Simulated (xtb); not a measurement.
# C2H10GeN2 (SMILES CN(C)[NH][GeH3]) at 3 levels

We compute a comparison of 3 runs (GFN2-xTB, GFN0-xTB, GFN1-xTB) of C2H10GeN2. 

Program for the calculation: xtb 6.7.1.

5 further runs of the same task are left out: 5 set aside as unsound or not needed.

## (1) The system as given

The species is C2H10GeN2 (15 atoms), meant as a singlet with charge 0. SMILES: `CN(C)[NH][GeH3]`. One bond was lengthened or shortened from a relaxed shape.

Bond lengths: C1–N2 1.450 Å, N2–C3 1.448 Å, N2–N4 1.416 Å, N4–Ge5 2.079 Å, C1–H6 1.088 Å, C1–H7 1.088 Å, C1–H8 1.101 Å, C3–H9 1.102 Å, C3–H10 1.090 Å, C3–H11 1.088 Å, N4–H12 1.020 Å, Ge5–H13 1.508 Å, Ge5–H14 1.488 Å, Ge5–H15 1.494 Å. Some angles: C1–N2–C3 111.6°, C1–N2–N4 109.7°, C3–N2–N4 111.9°, N2–N4–Ge5 116.2°, N2–C1–H6 108.3°, N2–C1–H7 108.9°, N2–C1–H8 112.4°, N2–C3–H9 112.4°, N2–C3–H10 108.6°, N2–C3–H11 109.1°.

## (2) Energy and forces at GFN2-xTB (run 1)

input.inp

```
$chrg 0
$spin 0
$end
```

coord

```
$coord angs
    -0.3204340    -1.6164920     1.2832470  C
    -0.1433340    -0.7240220     0.1542570  N
     0.7641360    -1.2799320    -0.8283230  C
     0.2864560     0.5452080     0.6126670  N
    -0.4951000     2.1935100    -0.3837500  Ge
    -1.0005440    -1.1437320     1.9883670  H
    -0.7601140    -2.5477120     0.9310970  H
     0.6281060    -1.8372220     1.7959070  H
     1.7697460    -1.4616620    -0.4153730  H
     0.8464560    -0.5813220    -1.6614330  H
     0.3573160    -2.2202720    -1.1957430  H
     1.2589060     0.5439980     0.9209370  H
    -0.1413300     2.3022200    -1.8457800  H
    -1.9725900     2.0742200    -0.2587600  H
     0.0435200     3.3886500     0.3321100  H
$end
```

The run is started by

```bash
xtb coord --grad --input input.inp | tee coord.out
```

Output:

```text
* xtb version 6.7.1
[...]
          :  # basis functions                  36          :
[...]
          :  # electrons                        32          :
[...]
          :  Hamiltonian                  GFN2-xTB          :
[...]
          :  net charge                          0          :
          :  unpaired electrons                  0          :
[...]
   *** convergence criteria satisfied after 11 iterations ***
[...]
         ::                     SUMMARY                     ::
         :::::::::::::::::::::::::::::::::::::::::::::::::::::
         :: total energy             -17.101771802401 Eh    ::
         :: gradient norm              0.065721439751 Eh/a0 ::
         :: HOMO-LUMO gap              4.655083729844 eV    ::
         ::.................................................::
         :: SCC energy               -17.268194262599 Eh    ::
         :: -> isotropic ES            0.009805345380 Eh    ::
         :: -> anisotropic ES          0.004471500879 Eh    ::
         :: -> anisotropic XC          0.015643630274 Eh    ::
         :: -> dispersion             -0.008686815234 Eh    ::
         :: repulsion energy           0.166422460198 Eh    ::
         :: add. restraining           0.000000000000 Eh    ::
         :: total charge               0.000000000000 e     ::
         :::::::::::::::::::::::::::::::::::::::::::::::::::::
[...]
        16        2.0000           -0.3516191              -9.5680 (HOMO)
        17                         -0.1805479              -4.9130 (LUMO)
[...]
          | TOTAL ENERGY              -17.101771802401 Eh   |
          | GRADIENT NORM               0.065721439751 Eh/α |
          | HOMO-LUMO GAP               4.655083729844 eV   |
           -------------------------------------------------
[...]
```

Standard error:

```text
normal termination of xtb
```

Run time: 0.033 s. Hardware: 1 thread of Intel Xeon Platinum 8488C (Sapphire Rapids), shared host.

## (3) Energy and gradient at GFN0-xTB (run 2)

detailed.inp

```
$chrg 0
$spin 0
$end
```

start.xyz

```xyz
15
start
C     -0.32043    -1.61649     1.28325
N     -0.14333    -0.72402     0.15426
C      0.76414    -1.27993    -0.82832
N      0.28646     0.54521     0.61267
Ge    -0.49510     2.19351    -0.38375
H     -1.00054    -1.14373     1.98837
H     -0.76011    -2.54771     0.93110
H      0.62811    -1.83722     1.79591
H      1.76975    -1.46166    -0.41537
H      0.84646    -0.58132    -1.66143
H      0.35732    -2.22027    -1.19574
H      1.25891     0.54400     0.92094
H     -0.14133     2.30222    -1.84578
H     -1.97259     2.07422    -0.25876
H      0.04352     3.38865     0.33211
```

The run is started by

```bash
xtb start.xyz --json --input detailed.inp --grad --gfn 0 --parallel 1 > xtb.out 2> xtb.err
```

Output:

```text
* xtb version 6.7.1
[...]
          :  # basis functions                  46          :
[...]
          :  # electrons                        32          :
[...]
 Zeroth order Hamiltonian       ...        0 min,  0.000 sec ( 11.329%)
[...]
         ::                     SUMMARY                     ::
         :::::::::::::::::::::::::::::::::::::::::::::::::::::
         :: total energy             -17.753767826420 Eh    ::
         :: gradient norm              0.050137545733 Eh/a0 ::
         :: HOMO-LUMO gap              5.261599016222 eV    ::
         ::.................................................::
         :: H0 energy                -17.764430289335 Eh    ::
         :: repulsion energy           0.188352630604 Eh    ::
         :: electrostat energy        -0.148118989313 Eh    ::
         :: -> Gsolv                   0.000000000000 Eh    ::
         ::    -> Gsasa                0.000000000000 Eh    ::
         ::    -> Gshift               0.000000000000 Eh    ::
         :: dispersion energy         -0.004086062454 Eh    ::
         :: short-range corr.         -0.025485115923 Eh    ::
         :: add. restraining           0.000000000000 Eh    ::
         :: total charge              -0.000000000000 e     ::
         :::::::::::::::::::::::::::::::::::::::::::::::::::::
[...]
        16        2.0000           -0.4205685             -11.4443 (HOMO)
        17                         -0.2272083              -6.1827 (LUMO)
[...]
          | TOTAL ENERGY              -17.753767826420 Eh   |
          | GRADIENT NORM               0.050137545733 Eh/α |
          | HOMO-LUMO GAP               5.261599016222 eV   |
           -------------------------------------------------
[...]
```

Standard error:

```text
normal termination of xtb
```

Run time: 0.034 s. Hardware: 1 thread of Intel Xeon Platinum 8488C (Sapphire Rapids), shared host.

## (4) Energy and forces at GFN1-xTB (run 3)

input.xyz

```xyz
15
start
C     -0.320434    -1.616492     1.283247
N     -0.143334    -0.724022     0.154257
C      0.764136    -1.279932    -0.828323
N      0.286456     0.545208     0.612667
Ge    -0.495100     2.193510    -0.383750
H     -1.000544    -1.143732     1.988367
H     -0.760114    -2.547712     0.931097
H      0.628106    -1.837222     1.795907
H      1.769746    -1.461662    -0.415373
H      0.846456    -0.581322    -1.661433
H      0.357316    -2.220272    -1.195743
H      1.258906     0.543998     0.920937
H     -0.141330     2.302220    -1.845780
H     -1.972590     2.074220    -0.258760
H      0.043520     3.388650     0.332110
```

The run is started by

```bash
xtb input.xyz --gfn 1 --grad > run.log 2> xtb.err
```

Output:

```text
* xtb version 6.7.1
[...]
          :  # basis functions                  46          :
[...]
          :  # electrons                        32          :
[...]
          :  Hamiltonian                  GFN1-xTB          :
[...]
          :  net charge                          0          :
          :  unpaired electrons                  0          :
[...]
   *** convergence criteria satisfied after 12 iterations ***
[...]
         ::                     SUMMARY                     ::
         :::::::::::::::::::::::::::::::::::::::::::::::::::::
         :: total energy             -17.627370426080 Eh    ::
         :: gradient norm              0.058950429553 Eh/a0 ::
         :: HOMO-LUMO gap              4.492455230734 eV    ::
         ::.................................................::
         :: SCC energy               -17.787341013712 Eh    ::
         :: -> electrostatic           0.038372927355 Eh    ::
         :: repulsion energy           0.165091549294 Eh    ::
         :: dispersion energy         -0.005120961662 Eh    ::
         :: halogen bond corr.         0.000000000000 Eh    ::
         :: add. restraining           0.000000000000 Eh    ::
         :: total charge               0.000000000000 e     ::
         :::::::::::::::::::::::::::::::::::::::::::::::::::::
[...]
        16        2.0000           -0.3886093             -10.5746 (HOMO)
        17                         -0.2235146              -6.0821 (LUMO)
[...]
          | TOTAL ENERGY              -17.627370426080 Eh   |
          | GRADIENT NORM               0.058950429553 Eh/α |
          | HOMO-LUMO GAP               4.492455230734 eV   |
           -------------------------------------------------
[...]
```

Standard error:

```text
normal termination of xtb
```

Run time: 0.037 s. Hardware: 1 thread of Intel Xeon Platinum 8488C (Sapphire Rapids), shared host.

## (5) The series

```csv
run,level,energy (Eh),dipole moment (D),HOMO energy (eV),LUMO energy (eV),wall time
1,GFN2-xTB,-17.101772,1.22,-9.57,-4.91,0.033 s
2,GFN0-xTB,-17.753768,1.65,-11.44,-6.18,0.034 s
3,GFN1-xTB,-17.627370,2.41,-10.57,-6.08,0.037 s
```

## (6) Results

| quantity | value |
| --- | --- |
| run 3: total energy | -17.62737 Eh |
| run 3: dipole moment | 2.41 D |
| run 3: HOMO energy | -10.57 eV |
| run 3: LUMO energy | -6.08 eV |
| run 3: HOMO–LUMO gap | 4.49 eV |
| run 3: dispersion energy | -13.45 kJ/mol |
| run 3: largest force on an atom | 1.974 eV/Å |

**Reading.** The dipole moment (its size) runs from 1.22 D (GFN2-xTB) to 2.41 D (GFN1-xTB). The HOMO–LUMO gap runs from 4.49 eV (GFN1-xTB) to 5.26 eV (GFN0-xTB). Force-field and semi-empirical energies have zeros of their own, so their totals don't compare. All runs together took 0.1 s, the longest 0.037 s.
